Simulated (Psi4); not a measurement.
# BHLYP/def2-SVP run of GeH3O2F (SMILES [OH][GeH]([OH])[F])

What is the energy change on altering one bond length of GeH3O2F at BHLYP/def2-SVP? Input form: a Python script.

The results are computed with Psi4 1.11.

2 further runs of the same task are left out: 2 set aside as unsound or not needed. Runs told in other sessions of the task aren't counted.

**1. Starting point**

GeH3O2F has 7 atoms, charge 0, and is taken as a singlet. SMILES: `[OH][GeH]([OH])[F]`. The coordinates come from a PBE0-D4/def2-TZVP relaxation. This is one conformer, not always the lowest.

Bond lengths: O1–Ge2 1.758 Å, Ge2–O3 1.748 Å, Ge2–F4 1.736 Å, O1–H5 0.961 Å, Ge2–H6 1.522 Å, O3–H7 0.961 Å. Angles: O1–Ge2–O3 108.4°, O1–Ge2–F4 104.7°, O3–Ge2–F4 110.1°, O1–Ge2–H6 116.0°, O3–Ge2–H6 108.9°, F4–Ge2–H6 108.5°, Ge2–O1–H5 112.4°, Ge2–O3–H7 112.8°.

**2. Energy and gradient at BHLYP/def2-SVP**

Input file fgeh3o2.py:

```python
import psi4

psi4.set_memory('2200 MB')
psi4.set_num_threads(1)
psi4.set_output_file('fgeh3o2.out', False)

m = psi4.geometry("""
O     -0.352900     1.140300    -0.859300
Ge    -0.107500    -0.026800     0.432400
O      1.518200    -0.656000     0.307600
F     -1.260300    -1.284500     0.113200
H     -1.209200     1.041800    -1.283900
H     -0.331400     0.485800     1.847500
H      1.804400    -0.768700    -0.603100
symmetry c1
no_reorient
no_com
""")

options = {'reference': 'rks', 'puream': True, 'e_convergence': 1e-09, 'd_convergence': 1e-08, 'scf_type': 'pk', 'dft_radial_points': 99, 'dft_spherical_points': 590}
psi4.set_options(options)

energy_value, wavefunction = psi4.gradient('bhhlyp/def2-SVP', return_wfn=True)
print('gradient / Eh bohr^-1')
print(energy_value.np.round(6))
print(f'energy = {wavefunction.energy():.10f} Eh')
for k, v in sorted(psi4.core.scalar_variables().items()):
    print(f'{k:45s} {v:18.10f}')
```

Started as:

```sh
$ python fgeh3o2.py
```

fgeh3o2.out:

```text
[...]
  Running in c1 symmetry.
[...]
  Nuclear repulsion =  327.327915065786726
[...]
  Multiplicity = 1
[...]
  Nalpha       = 30
  Nbeta        = 30
[...]
    Number of basis functions: 89
[...]
   @RKS iter   1: -2327.49561342588777   -2.92009e+00   2.53095e-02 ADIIS/DIIS
[...]
   @RKS iter  12: -2328.58972644734695   -5.91172e-12   5.57579e-09 DIIS
[...]
    Orbital Energies [Eh]
    ---------------------
    Doubly Occupied:
       1A   -401.248457     2A    -50.721190     3A    -45.091585
       4A    -45.090881     5A    -45.090446     6A    -25.278104
       7A    -19.697976     8A    -19.696450     9A     -6.652508
      10A     -4.754249    11A     -4.752708    12A     -4.750615
      13A     -1.457750    14A     -1.451213    15A     -1.444721
      16A     -1.441905    17A     -1.441335    18A     -1.278438
      19A     -1.130048    20A     -1.108735    21A     -0.671556
      22A     -0.587411    23A     -0.564088    24A     -0.519763
      25A     -0.505457    26A     -0.467262    27A     -0.452937
      28A     -0.430171    29A     -0.413294    30A     -0.400078
[...]
  @RKS Final Energy: -2328.58972644734695
   => Energetics <=
    Nuclear Repulsion Energy =            327.3279150657867262
    One-Electron Energy =               -3895.3961698901935051
    Two-Electron Energy =                1294.7753882579447691
    DFT Exchange-Correlation Energy =     -55.2968598808850302
    Empirical Dispersion Energy =           0.0000000000000000
    VV10 Nonlocal Energy =                  0.0000000000000000
    Total Energy =                      -2328.5897264473474024
[...]
 Multipole Moments:
 ------------------------------------------------------------------------------------
     Multipole            Electronic (a.u.)      Nuclear  (a.u.)        Total (a.u.)
 ------------------------------------------------------------------------------------
 L = 1.  Multiply by 2.5417464519 to convert [e a0] to [Debye]
 Dipole X            :          9.6265042           -9.8199618           -0.1934576
 Dipole Y            :         15.0665040          -14.7111399            0.3553640
 Dipole Z            :        -19.9260920           19.6578760           -0.2682160
 Magnitude           :                                                    0.4854372
[...]
  -Total Gradient:
     Atom            X                  Y                   Z
    ------   -----------------  -----------------  -----------------
       1        0.005139349076     0.006189081834    -0.002365514538
       2       -0.001684538360     0.000111305793    -0.001388474208
       3        0.005028105047    -0.001406424016     0.006425174290
       4       -0.003996591759    -0.004454707846    -0.000219840446
       5       -0.004487889730    -0.001669760428    -0.001026779089
       6       -0.000133909962     0.001281401419     0.003886674688
       7        0.000107957866    -0.000020367617    -0.005304871692
[...]
```

Standard output:

```text
gradient / Eh bohr^-1
[[ 5.139e-03  6.189e-03 -2.366e-03]
 [-1.685e-03  1.110e-04 -1.388e-03]
 [ 5.028e-03 -1.406e-03  6.425e-03]
 [-3.997e-03 -4.455e-03 -2.200e-04]
 [-4.488e-03 -1.670e-03 -1.027e-03]
 [-1.340e-04  1.281e-03  3.887e-03]
 [ 1.080e-04 -2.000e-05 -5.305e-03]]
energy = -2328.5897264473 Eh
CURRENT ENERGY                                  -2328.5897264473
CURRENT REFERENCE ENERGY                        -2328.5897264473
DD SOLVATION ENERGY                                 0.0000000000
DFT FUNCTIONAL TOTAL ENERGY                     -2328.5897264473
DFT TOTAL ENERGY                                -2328.5897264473
DFT VV10 ENERGY                                     0.0000000000
DFT XC ENERGY                                     -55.2968598809
GRID ELECTRONS ALPHA                               30.0000000544
GRID ELECTRONS BETA                                30.0000000544
GRID ELECTRONS TOTAL                               60.0000001088
NUCLEAR REPULSION ENERGY                          327.3279150658
ONE-ELECTRON ENERGY                             -3895.3961698902
PCM POLARIZATION ENERGY                             0.0000000000
PE ENERGY                                           0.0000000000
SCF ITERATION ENERGY                            -2328.5897264473
SCF ITERATIONS                                     12.0000000000
SCF TOTAL ENERGY                                -2328.5897264473
TWO-ELECTRON ENERGY                              1294.7753882579
XC GRID RADIAL POINTS                              99.0000000000
XC GRID SPHERICAL POINTS                          590.0000000000
XC GRID TOTAL POINTS                           390020.0000000000
```

Wall time 20 s (1 thread of Intel Xeon Platinum 8488C (Sapphire Rapids), shared host); peak memory 1.1 GiB.

**3. The distorted shape**

Input file fgeh3o2.xyz:

```xyz
7
FGeH3O2
O      0.569370     2.146492    -0.603932
Ge     0.814770     0.979392     0.687768
O      2.440470     0.350192     0.562968
F     -1.260300    -1.284500     0.113200
H     -0.286930     2.047992    -1.028532
H      0.590870     1.491992     2.102868
H      2.726670     0.237492    -0.347732
```

Input file run.py:

```python
import psi4

psi4.set_memory(2200000000)
psi4.set_num_threads(1)
psi4.core.set_output_file('fgeh3o2.out', False)

with open('fgeh3o2.xyz') as f:
    atoms = ''.join(f.readlines()[2:])
mol = psi4.geometry('0 1\n' + atoms + 'symmetry c1\nno_reorient\nno_com')

psi4.set_options({
    'basis': 'def2-SVP',
    'puream': True,
    'e_convergence': 1e-09,
    'd_convergence': 1e-08,
    'scf_type': 'pk',
    'dft_radial_points': 99,
    'dft_spherical_points': 590,
})

e_tot, wfn = psi4.gradient('bhhlyp', molecule=mol, return_wfn=True)
psi4.oeprop(wfn, 'DIPOLE', 'QUADRUPOLE', 'MULLIKEN_CHARGES')
print('gradient / Eh bohr^-1')
print(e_tot.np.round(6))
print(f'energy = {wfn.energy():.10f} Eh')
```

Started as:

```sh
$ python run.py
```

fgeh3o2.out, shortened:

```text
[...]
  Running in c1 symmetry.
[...]
  Nuclear repulsion =  278.769474699816669
[...]
  Multiplicity = 1
[...]
  Nalpha       = 30
  Nbeta        = 30
[...]
    Number of basis functions: 89
[...]
   @RKS iter   1: -2327.25015569109564   -3.18085e+00   2.53500e-02 DIIS/ADIIS
[...]
   @RKS iter  16: -2328.39823738910354   -4.09273e-12   3.05586e-09 DIIS
[...]
  @RKS Final Energy: -2328.39823738910354
   => Energetics <=
    Nuclear Repulsion Energy =            278.7694746998166693
    One-Electron Energy =               -3796.8273044683201078
    Two-Electron Energy =                1244.8757414403623898
    DFT Exchange-Correlation Energy =     -55.2161490609621595
    Empirical Dispersion Energy =           0.0000000000000000
    VV10 Nonlocal Energy =                  0.0000000000000000
    Total Energy =                      -2328.3982373891030875
[...]
  -Total Gradient:
     Atom            X                  Y                   Z
    ------   -----------------  -----------------  -----------------
       1        0.007350159995     0.018824683677    -0.008471554948
       2        0.005444678260     0.017390279240     0.011426053268
       3        0.017409418754    -0.002104079806     0.004101754494
       4       -0.034300114743    -0.039226950083    -0.008657051062
       5       -0.000648927069    -0.003356415397     0.002252070032
       6        0.006069106347     0.006854321286     0.001804027336
       7       -0.001325543917     0.001638768172    -0.002460720539
[...]
 Multipole Moments:
 ------------------------------------------------------------------------------------
     Multipole            Electronic (a.u.)      Nuclear  (a.u.)        Total (a.u.)
 ------------------------------------------------------------------------------------
[...]
  Mulliken Charges: (a.u.)
   Center  Symbol    Alpha    Beta     Spin     Total
       1     O     4.22359  4.22359  0.00000 -0.44717
       2    GE    15.52452 15.52452  0.00000  0.95096
       3     O     4.21499  4.21499  0.00000 -0.42998
       4     F     4.76549  4.76549  0.00000 -0.53099
       5     H     0.38128  0.38128  0.00000  0.23744
       6     H     0.50421  0.50421  0.00000 -0.00841
       7     H     0.38592  0.38592  0.00000  0.22816
   Total alpha = 30.00000, Total beta = 30.00000, Total charge =  0.00000
```

The script printed:

```text
gradient / Eh bohr^-1
[[ 0.00735   0.018825 -0.008472]
 [ 0.005445  0.01739   0.011426]
 [ 0.017409 -0.002104  0.004102]
 [-0.0343   -0.039227 -0.008657]
 [-0.000649 -0.003356  0.002252]
 [ 0.006069  0.006854  0.001804]
 [-0.001326  0.001639 -0.002461]]
energy = -2328.3982373891 Eh
```

Wall time 20 s (1 thread of Intel Xeon Platinum 8488C (Sapphire Rapids), shared host); peak memory 1 GiB.

**4. Results**

Level: BHLYP/def2-SVP.

| quantity | value |
| --- | --- |
| first shape: total energy | -2328.58973 Eh |
| first shape: dipole moment | 1.23 D |
| first shape: HOMO energy | -10.89 eV |
| first shape: LUMO energy | 1.37 eV |
| first shape: HOMO–LUMO gap | 12.26 eV |
| first shape: largest force on an atom | 0.431 eV/Å |
| distorted shape: total energy | -2328.39824 Eh |
| distorted shape: dipole moment | 6.12 D |
| distorted shape: HOMO energy | -8.25 eV |
| distorted shape: LUMO energy | -3.31 eV |
| distorted shape: HOMO–LUMO gap | 4.95 eV |
| distorted shape: largest force on an atom | 2.716 eV/Å |
| energy change with the Ge2–F4 bond stretched from 1.736 to 3.124 Å | 5.211 eV |

In words: With the Ge2–F4 bond stretched from 1.736 to 3.124 Å the energy rises by 5.21 eV (503 kJ/mol). The first shape isn't relaxed at this level, so the change isn't measured from a minimum. A restricted reference can't describe the breaking bond well at this length. The largest force (first shape) is 0.43 eV/Å: the shape isn't a stationary point for this species at this level. Mulliken charges (distorted shape) run from -0.53 on F4 to +0.95 on Ge2.
